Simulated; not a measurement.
**SbH (element-swapped structure): how the settings move a single-point run**

Aim: see which settings change the result for SbH (element-swapped structure), by how much, and at what cost.

Method: reference: DFT PBEsol, plane waves, PAW, scalar-relativistic, no spin polarisation.

2 further runs of the same task are left out: 1 that didn't finish, 1 set aside as unsound or not needed.

### Step 1. The starting structure

The structure is cubic, space group Fm-3m (No. 225). Conventional cell: a = 5.253 Å, b = 5.253 Å, c = 5.253 Å, α = 90.00°, β = 90.00°, γ = 90.00°. H (site symmetry m-3m) has 6 Sb at 2.63 Å as nearest neighbours. Sb (site symmetry m-3m) is surrounded by 6 H at 2.63 Å.

Structure file:

```
CELL_PARAMETERS angstrom
0.00000 2.62645 2.62645
2.62645 0.00000 2.62645
2.62645 2.62645 0.00000
ATOMIC_POSITIONS crystal
H 0.50000 0.50000 0.50000
Sb 0.00000 0.00000 0.00000
```

### Step 2. Baseline

input.yaml reads:

```yaml
crystal:
  lattice:
    - [0.0, 2.626453, 2.626453]
    - [2.626453, 0.0, 2.626453]
    - [2.626453, 2.626453, 0.0]
  atoms:
    - { symbol: H, position: [0.5, 0.5, 0.5] }
    - { symbol: Sb, position: [0.0, 0.0, 0.0] }
  symmetry: { tolerance: 0.0003 }
kpoints:
  mp_grid: { grid: [6, 6, 6], shift: [0, 0, 0] }
magnetization:
  spin_polarized: false
scf:
  occupations: { method: gaussian, width: 0.06 }
hamiltonian:
  pseudopotentials: { kind: paw }
  xc: pbesol
basis:
  ecutwfc: 420
output:
  forces: true
  stress: true
  eigenvalues: true
```

Run with:

```
$ dft run input.yaml --threads 1 --pin off --max-ram 2560MiB --backend cpu --events-out ev --progress --plain --runs-dir out
```

Output:

```text
Warning: RAYON_NUM_THREADS=1 ignored (pool sized by the plan → 1); use --threads N
Engine: dft, x86_64-unknown-linux-gnu
Pseudopotentials: kind: paw
Pseudopotential: H, paw, valence charge 1, recommended cutoff 420 eV (normal), H.paw
Pseudopotential: Sb, paw, valence charge 15, recommended cutoff 420 eV (normal), Sb.paw
Functional definition: PBEsol
  exchange = pbesol_x
  correlation = pbesol_c
Crystal: 2 atoms, lattice volume = 36.236 Å³
Basis set: ecut = 420 eV, 725 PW (Γ), exchange–correlation on 50×50×50 points (8 copies of the dense FFT grid, shifted against one another)
Bands: 12, of which v1, the nominal top of the filled ones, is band 8 counted from 1 (7 counted from 0)
Symmetry: 48 space group operations
Space group: Fm-3m (ITA 225), of the structure as read, at distance tolerance 9.9e-4 Å
k-points: 16 of 216
Non-local potential: H, projectors of the file, l = 0: 2, l = 1: 1
Non-local potential: Sb, projectors of the file, l = 0: 2, l = 1: 2, l = 2: 2, l = 3: 2
PAW form: soft (Blöchl's): semilocal exchange-correlation on the pseudo side does not see the compensation charge
PAW frozen core: Sb, regenerated for the run's functional, and the local potential with it (the file was generated under x = pbe(κ = 0.804, μ = 0.2195149727645171), c = pbe(β = 0.06672455060314922))
PAW one-centre angular grid: H, 110 points (default); XC on 64 Gauss nodes
PAW one-centre angular grid: Sb, 590 points (default); XC on 64 Gauss nodes
Initial density: superposition of atomic densities (neutral atoms: chi_scale 0, normalization atom), corrected by the library's trained network
Initial wavefunctions: pseudopotential atomic-orbital guess
Functional: x = pbesol(κ = 0.804, μ = 0.12345679012345678), c = pbesol(β = 0.046)
SCF iter   1: F=—  HF=-6422.122322 eV  |F-HF|=—  |Δ(HF+E_count)|=         —  Δρ=6.15e-3  dr2=1.35e-2  ethr=1.77e-3  ⟨swp⟩=5.2  Hψ=1112  notcnv=0
preconditioner: auto → none  [insulator: Δε(μ)=0.199 eV  Ē_g=10.055 eV  σ=0.060 eV  W_gap=0.92  n_scr=8 (ndim 8)  ℏωp=15.1 eV  f_vac=0.000  D(μ)=0.81/eV (n_scr^D=0)  ε∞_Penn≈3.3]
SCF iter   2: F=—  HF=-6422.117656 eV  |F-HF|=—  |Δ(HF+E_count)|=   4.67e-3  Δρ=1.26e-3  dr2=5.27e-4  ethr=8.43e-5  ⟨swp⟩=1.9  Hψ=354  notcnv=0  defer=1
SCF iter   3: F=—  HF=-6422.117510 eV  |F-HF|=—  |Δ(HF+E_count)|=   1.45e-4  Δρ=4.67e-4  dr2=4.49e-5  ethr=3.30e-6  ⟨swp⟩=2.4  Hψ=311  notcnv=0  defer=1
SCF iter   4: F=—  HF=-6422.117529 eV  |F-HF|=—  |Δ(HF+E_count)|=   1.86e-5  Δρ=1.27e-4  dr2=2.95e-6  ethr=2.80e-7  ⟨swp⟩=1.0  Hψ=184  notcnv=0  defer=1
iter 5 did not close the SCF: its close was put off for the readings that it lacked (scf_convergence_deferred on its scf_iter line)
SCF iter   5: F=-6422.117532 eV  HF=-6422.117532 eV  |F-HF|=5.58e-9  |Δ(HF+E_count)|=   3.04e-6  Δρ=1.13e-5  dr2=2.43e-8  ethr=1.85e-8  ⟨swp⟩=2.4  Hψ=266  notcnv=0  defer=1
SCF iter   6: F=-6422.117532 eV  HF=-6422.117532 eV  |F-HF|=8.89e-10  |Δ(HF+E_count)|=  8.80e-10  Δρ=1.85e-6  dr2=1.19e-9  ethr=1.52e-10  ⟨swp⟩=4.6  Hψ=845  notcnv=0
SCF 1 converged in 6 iterations: F = -6422.117532 eV  dr2 = 1.19e-9
SCF converged after 6 iterations
Free energy (F): -6422.117532 eV
Harris-Foulkes:  -6422.117532 eV  (|F-HF|=8.89e-10)
Internal energy: -6422.116073 eV  (E = F + TS)
E sigma→0 (E₀):  -6422.116802 eV
Entropy (-TS):   -0.001459 eV (-0.730 meV/atom)
Fermi energy:    8.085797 eV
--- Per-component energies (eV) ---
  E_band       = -193.694396
  E_kinetic    = 215.218804
  E_local      = -1611.787413  (includes V_loc(G=0)·N_el)
  E_nonlocal   = 363.596183
  E_hartree    = 717.910164
  E_xc         = -144.163156
  E_vxc        = -105.226598  (∫ρ·V_xc dr)
  E_paw        = -4498.188737  (= ΣΔE_a)
  E_vpaw       = -491.313874  (= ΣTr[D̂ρ^β])
  E_aug_tail   = -0.000821  (compensation charges beyond the density's cutoff)
  E_ewald      = -1465.032955
  E_core_change = 0.331857  (= ΣΔE_core)
  E_smearing   = -0.001459  (= −TS)
  E_closure    = 0.000000  (closes the sum)
  Σ components = -6422.117532   (vs F -6422.117532, Δ=0.00e0)
--- Forces (eV/Å), atoms counted from 1 ---
  atom   1  H      0.00000000    -0.00000000    -0.00000000
  atom   2  Sb    -0.00000000     0.00000000     0.00000000
  max |Σ_I F_I| component: 1.07e-30 eV/Å
--- Stress (GPa, compression-positive) ---
      -10.725844       0.000000      -0.000000
       -0.000000     -10.725844       0.000000
       -0.000000      -0.000000     -10.725844
  P = ⅓ Tr σ = -10.7258 GPa (-107.258 kbar)
--- Band table (eV; the first three rows and the last of 16) ---
  k-point 0: bands = ["-21.2723", "-21.2723", "-21.2723", "-21.2567", "-21.2567", "-3.7537", "8.9603", "11.0713", "11.0713", "11.0713", "17.0015", "17.0015"]
  k-point 1: bands = ["-21.2710", "-21.2692", "-21.2692", "-21.2560", "-21.2560", "-3.3312", "6.9399", "10.7731", "10.7731", "11.1549", "15.8532", "17.3815"]
  k-point 2: bands = ["-21.2686", "-21.2681", "-21.2681", "-21.2493", "-21.2493", "-2.1280", "3.7552", "10.3176", "10.3176", "10.8760", "14.7609", "16.0984"]
  k-point 15: bands = ["-21.2734", "-21.2666", "-21.2529", "-21.2485", "-21.2426", "0.0133", "4.2109", "4.6458", "6.3097", "10.4303", "15.1001", "18.4909"]
```

Wall time 1.5 s (1 thread of AMD EPYC 7R43 (Zen 3), shared host); peak memory 0.32 GiB.

### Step 3. Variant: mixing.algorithm anderson, mixing.beta 0.05, mixing.ndim 8

input.yaml: that of step 2 with these lines changed.

```diff
@@ -15,2 +15,3 @@
   occupations: { method: gaussian, width: 0.06 }
+  mixing: { algorithm: anderson, beta: 0.05, ndim: 8 }
 hamiltonian:
@@ -24 +25,5 @@
   eigenvalues: true
+  write_density: true
+  write_potential: true
+  elf: true
+  volumetric_format: npy
```

Run with:

```
$ dft run input.yaml --threads 1 --pin off --max-ram 2560MiB --backend cpu --events-out ev --progress --plain --runs-dir out
```

Output:

```text
Warning: RAYON_NUM_THREADS=1 ignored (pool sized by the plan → 1); use --threads N
[... 7 set-up lines as earlier in the session ...]
Crystal: 2 atoms, lattice volume = 36.236 Å³
Basis set: ecut = 420 eV, 725 PW (Γ), exchange–correlation on 50×50×50 points (8 copies of the dense FFT grid, shifted against one another)
Bands: 12, of which v1, the nominal top of the filled ones, is band 8 counted from 1 (7 counted from 0)
[... 2 set-up lines as earlier in the session ...]
k-points: 16 of 216
[... 9 set-up lines as earlier in the session ...]
SCF iter   1: F=—  HF=-6422.122322 eV  |F-HF|=—  |Δ(HF+E_count)|=         —  Δρ=6.15e-3  dr2=1.35e-2  ethr=1.77e-3  ⟨swp⟩=5.2  Hψ=1112  notcnv=0
preconditioner: auto → none  [insulator: Δε(μ)=0.199 eV  Ē_g=10.055 eV  σ=0.060 eV  W_gap=0.92  n_scr=8 (ndim 8)  ℏωp=15.1 eV  f_vac=0.000  D(μ)=0.81/eV (n_scr^D=0)  ε∞_Penn≈3.3]
SCF iter   2: F=—  HF=-6422.120676 eV  |F-HF|=—  |Δ(HF+E_count)|=   1.65e-3  Δρ=5.52e-3  dr2=1.03e-2  ethr=8.43e-5  ⟨swp⟩=1.3  Hψ=327  notcnv=0  κ⁻¹=1.0e0(r=1)
SCF iter   3: F=—  HF=-6422.118052 eV  |F-HF|=—  |Δ(HF+E_count)|=   2.62e-3  Δρ=2.70e-3  dr2=2.12e-3  ethr=6.44e-5  ⟨swp⟩=1.0  Hψ=184  notcnv=0  κ⁻¹=2.3e-3(r=2)
SCF iter   4: F=—  HF=-6422.117552 eV  |F-HF|=—  |Δ(HF+E_count)|=   5.00e-4  Δρ=7.91e-4  dr2=2.88e-4  ethr=1.32e-5  ⟨swp⟩=1.9  Hψ=209  notcnv=0  κ⁻¹=1.1e-6(r=3)
SCF iter   5: F=—  HF=-6422.117581 eV  |F-HF|=—  |Δ(HF+E_count)|=   2.89e-5  Δρ=5.76e-4  dr2=1.53e-4  ethr=1.80e-6  ⟨swp⟩=2.1  Hψ=294  notcnv=0  κ⁻¹=9.2e-8(r=4)
SCF iter   6: F=—  HF=-6422.117563 eV  |F-HF|=—  |Δ(HF+E_count)|=   1.78e-5  Δρ=3.97e-4  dr2=7.38e-5  ethr=9.59e-7  ⟨swp⟩=1.0  Hψ=184  notcnv=0  κ⁻¹=8.1e-8(r=5)
SCF iter   7: F=—  HF=-6422.117533 eV  |F-HF|=—  |Δ(HF+E_count)|=   2.99e-5  Δρ=7.92e-5  dr2=3.32e-6  ethr=4.61e-7  ⟨swp⟩=2.1  Hψ=305  notcnv=0  κ⁻¹=9.8e-10(r=6)
SCF iter   8: F=—  HF=-6422.117533 eV  |F-HF|=—  |Δ(HF+E_count)|=   3.22e-7  Δρ=6.34e-5  dr2=2.35e-6  ethr=2.07e-8  ⟨swp⟩=1.0  Hψ=184  notcnv=0  κ⁻¹=6.9e-10(r=7)
SCF iter   9: F=-6422.117532 eV  HF=-6422.117532 eV  |F-HF|=1.31e-8  |Δ(HF+E_count)|=   8.56e-7  Δρ=6.95e-6  dr2=2.32e-8  ethr=6.25e-10  ⟨swp⟩=8.8  Hψ=1315  notcnv=0
SCF 1 converged in 9 iterations: F = -6422.117532 eV  dr2 = 2.32e-8
SCF converged after 9 iterations
Stability not checked: this state was not tested for a lower state beside it, because the mixer in use, unlike msr1, does not test its closes by its own steps (another_mixer; see scf.mixing.algorithm and scf.lower_state_search)
Free energy (F): -6422.117532 eV
Harris-Foulkes:  -6422.117532 eV  (|F-HF|=1.31e-8)
Internal energy: -6422.116073 eV  (E = F + TS)
E sigma→0 (E₀):  -6422.116802 eV
Entropy (-TS):   -0.001459 eV (-0.730 meV/atom)
Fermi energy:    8.085740 eV
--- Per-component energies (eV) ---
  E_band       = -193.697299
  E_kinetic    = 215.218999
  E_local      = -1611.789423  (includes V_loc(G=0)·N_el)
  E_nonlocal   = 363.596554
  E_hartree    = 717.911844
  E_xc         = -144.163198
  E_vxc        = -105.226644  (∫ρ·V_xc dr)
  E_paw        = -4498.188929  (= ΣΔE_a)
  E_vpaw       = -491.313422  (= ΣTr[D̂ρ^β])
  E_aug_tail   = -0.000821  (compensation charges beyond the density's cutoff)
  E_ewald      = -1465.032955
  E_core_change = 0.331857  (= ΣΔE_core)
  E_smearing   = -0.001459  (= −TS)
  E_closure    = 0.000000  (closes the sum)
  Σ components = -6422.117532   (vs F -6422.117532, Δ=0.00e0)
--- Forces (eV/Å), atoms counted from 1 ---
  atom   1  H      0.00000000     0.00000000    -0.00000000
  atom   2  Sb    -0.00000000     0.00000000    -0.00000000
  max |Σ_I F_I| component: 3.12e-31 eV/Å
--- Stress (GPa, compression-positive) ---
      -10.725952       0.000000       0.000000
        0.000000     -10.725952       0.000000
        0.000000      -0.000000     -10.725952
  P = ⅓ Tr σ = -10.7260 GPa (-107.260 kbar)
--- Band table (eV; the first three rows and the last of 16) ---
  k-point 0: bands = ["-21.2725", "-21.2725", "-21.2725", "-21.2570", "-21.2570", "-3.7538", "8.9603", "11.0712", "11.0712", "11.0712", "17.0015", "17.0015"]
  k-point 1: bands = ["-21.2712", "-21.2694", "-21.2694", "-21.2562", "-21.2562", "-3.3313", "6.9398", "10.7730", "10.7730", "11.1548", "15.8532", "17.3815"]
  k-point 2: bands = ["-21.2688", "-21.2684", "-21.2684", "-21.2496", "-21.2496", "-2.1280", "3.7552", "10.3175", "10.3175", "10.8760", "14.7609", "16.0983"]
  k-point 15: bands = ["-21.2737", "-21.2669", "-21.2532", "-21.2487", "-21.2428", "0.0132", "4.2109", "4.6457", "6.3096", "10.4302", "15.1001", "18.4909"]
```

Run time: 2.2 s. Hardware: 1 thread of AMD EPYC 7R43 (Zen 3), shared host; peak memory 0.31 GiB.

With the changed mixing the energy agrees within 0.5 meV/atom.

### Step 4. Changing settings: ecutwfc 700 eV

input.yaml: that of step 2 with these lines changed.

```diff
@@ -19,3 +19,3 @@
 basis:
-  ecutwfc: 420
+  ecutwfc: "700 eV"
 output:
```

Run with:

```
$ dft run input.yaml --threads 1 --pin off --max-ram 2560MiB --backend cpu --events-out ev --progress --plain --runs-dir out
```

Output:

```text
Warning: RAYON_NUM_THREADS=1 ignored (pool sized by the plan → 1); use --threads N
[... 7 set-up lines as earlier in the session ...]
Crystal: 2 atoms, lattice volume = 36.236 Å³
Basis set: ecut = 700 eV, 1471 PW (Γ), exchange–correlation on 72×72×72 points (8 copies of the dense FFT grid, shifted against one another)
Bands: 12, of which v1, the nominal top of the filled ones, is band 8 counted from 1 (7 counted from 0)
[... 2 set-up lines as earlier in the session ...]
k-points: 16 of 216
[... 9 set-up lines as earlier in the session ...]
SCF iter   1: F=—  HF=-6422.125102 eV  |F-HF|=—  |Δ(HF+E_count)|=         —  Δρ=6.03e-3  dr2=1.29e-2  ethr=1.77e-3  ⟨swp⟩=5.1  Hψ=1121  notcnv=0
preconditioner: auto → none  [insulator: Δε(μ)=0.199 eV  Ē_g=10.054 eV  σ=0.060 eV  W_gap=0.92  n_scr=8 (ndim 8)  ℏωp=15.1 eV  f_vac=0.000  D(μ)=0.81/eV (n_scr^D=0)  ε∞_Penn≈3.3]
SCF iter   2: F=—  HF=-6422.120556 eV  |F-HF|=—  |Δ(HF+E_count)|=   4.55e-3  Δρ=1.29e-3  dr2=4.90e-4  ethr=8.06e-5  ⟨swp⟩=1.9  Hψ=358  notcnv=0
SCF iter   3: F=—  HF=-6422.120441 eV  |F-HF|=—  |Δ(HF+E_count)|=   1.15e-4  Δρ=4.62e-4  dr2=4.26e-5  ethr=3.06e-6  ⟨swp⟩=2.2  Hψ=311  notcnv=0
SCF iter   4: F=—  HF=-6422.120457 eV  |F-HF|=—  |Δ(HF+E_count)|=   1.58e-5  Δρ=1.25e-4  dr2=2.77e-6  ethr=2.67e-7  ⟨swp⟩=1.0  Hψ=184  notcnv=0
iter 5 did not close the SCF: its close was put off for the readings that it lacked (scf_convergence_deferred on its scf_iter line)
SCF iter   5: F=-6422.120460 eV  HF=-6422.120460 eV  |F-HF|=9.11e-10  |Δ(HF+E_count)|=   3.17e-6  Δρ=9.62e-6  dr2=1.37e-8  ethr=1.73e-8  ⟨swp⟩=2.1  Hψ=227  notcnv=0
SCF iter   6: F=-6422.120460 eV  HF=-6422.120460 eV  |F-HF|=4.43e-10  |Δ(HF+E_count)|=  2.99e-10  Δρ=1.69e-6  dr2=5.68e-10  ethr=8.59e-11  ⟨swp⟩=4.4  Hψ=847  notcnv=0
SCF 1 converged in 6 iterations: F = -6422.120460 eV  dr2 = 5.68e-10
SCF converged after 6 iterations
Free energy (F): -6422.120460 eV
Harris-Foulkes:  -6422.120460 eV  (|F-HF|=4.43e-10)
Internal energy: -6422.119001 eV  (E = F + TS)
E sigma→0 (E₀):  -6422.119731 eV
Entropy (-TS):   -0.001459 eV (-0.730 meV/atom)
Fermi energy:    8.085736 eV
--- Per-component energies (eV) ---
  E_band       = -193.707095
  E_kinetic    = 215.169027
  E_local      = -1611.781642  (includes V_loc(G=0)·N_el)
  E_nonlocal   = 363.657736
  E_hartree    = 717.891704
  E_xc         = -144.150787
  E_vxc        = -105.214209  (∫ρ·V_xc dr)
  E_paw        = -4498.203945  (= ΣΔE_a)
  E_vpaw       = -491.320541  (= ΣTr[D̂ρ^β])
  E_aug_tail   = 0.000004  (compensation charges beyond the density's cutoff)
  E_ewald      = -1465.032955
  E_core_change = 0.331857  (= ΣΔE_core)
  E_smearing   = -0.001459  (= −TS)
  E_closure    = 0.000000  (closes the sum)
  Σ components = -6422.120460   (vs F -6422.120460, Δ=0.00e0)
--- Forces (eV/Å), atoms counted from 1 ---
  atom   1  H      0.00000000    -0.00000000     0.00000000
  atom   2  Sb    -0.00000000     0.00000000     0.00000000
  max |Σ_I F_I| component: 1.22e-30 eV/Å
--- Stress (GPa, compression-positive) ---
      -10.728044       0.000000       0.000000
        0.000000     -10.728044      -0.000000
       -0.000000      -0.000000     -10.728044
  P = ⅓ Tr σ = -10.7280 GPa (-107.280 kbar)
--- Band table (eV; the first three rows and the last of 16) ---
  k-point 0: bands = ["-21.2736", "-21.2736", "-21.2736", "-21.2581", "-21.2581", "-3.7533", "8.9602", "11.0713", "11.0713", "11.0713", "17.0012", "17.0012"]
  k-point 1: bands = ["-21.2724", "-21.2705", "-21.2705", "-21.2573", "-21.2573", "-3.3308", "6.9398", "10.7731", "10.7731", "11.1544", "15.8525", "17.3809"]
  k-point 2: bands = ["-21.2699", "-21.2695", "-21.2695", "-21.2507", "-21.2507", "-2.1275", "3.7552", "10.3176", "10.3176", "10.8750", "14.7606", "16.0976"]
  k-point 15: bands = ["-21.2748", "-21.2679", "-21.2543", "-21.2498", "-21.2439", "0.0138", "4.2108", "4.6457", "6.3096", "10.4300", "15.0996", "18.4896"]
```

Wall time 2.3 s (1 thread of AMD EPYC 7R43 (Zen 3), shared host); peak memory 0.37 GiB.

Changing the cutoff moves the energy by -1.5 meV/atom. More plane waves (700 against 420 eV) lower the energy, so the reference carries about that much basis error. Cost: 2.3 s against 1.5 s.

### Step 5. All runs together

| run | ending | energy change | pressure (GPa) | gap (eV) | force (eV/Å) | cycles | time |
| --- | --- | --- | --- | --- | --- | --- | --- |
| reference | converged | 0 | -10.7 | 0.00 | 0.00 | 6 | 1.5 s |
| 1: mixing.algorithm anderson, mixing.beta 0.05, mixing.ndim 8 | converged | 0.0 meV/atom | -10.7 | 0.00 | 0.00 | 9 | 2.2 s |
| 2: ecutwfc 700 eV | converged | -1.5 meV/atom | -10.7 | 0.00 | 0.00 | 6 | 2.3 s |

Times don't compare one to one where runs were asked for different outputs or read a saved state (see the inputs); cycles may leave out searches for a lower state.

Residual by cycle in the longest SCF loop of each run; runs are numbered as in the table. The quantity is the density residual dr2, in eV.

| cycle | reference | run 1 | run 2 |
| --- | --- | --- | --- |
| 1 | 0.0135 | 0.0135 | 0.0129 |
| 2 | 5.3e-4 | 0.0103 | 4.9e-4 |
| 3 | 4.5e-5 | 0.00212 | 4.3e-5 |
| 4 | 3.0e-6 | 2.9e-4 | 2.8e-6 |
| 5 | 2.4e-8 | 1.5e-4 | 1.4e-8 |
| 6 | 1.2e-9 | 7.4e-5 | 5.7e-10 |
| 7 | - | 3.3e-6 | - |
| 8 | - | 2.3e-6 | - |
| 9 | - | 2.3e-8 | - |

What this shows: Of the converged runs whose energies compare with the reference's, «ecutwfc 700 eV» moves the energy most (-1.5 meV/atom) and «mixing.algorithm anderson, mixing.beta 0.05, mixing.ndim 8» least (0.0 meV/atom).

Caveats on the reference run: its mesh is coarse for a cell with so small a gap or none; the structure is made up and not relaxed.
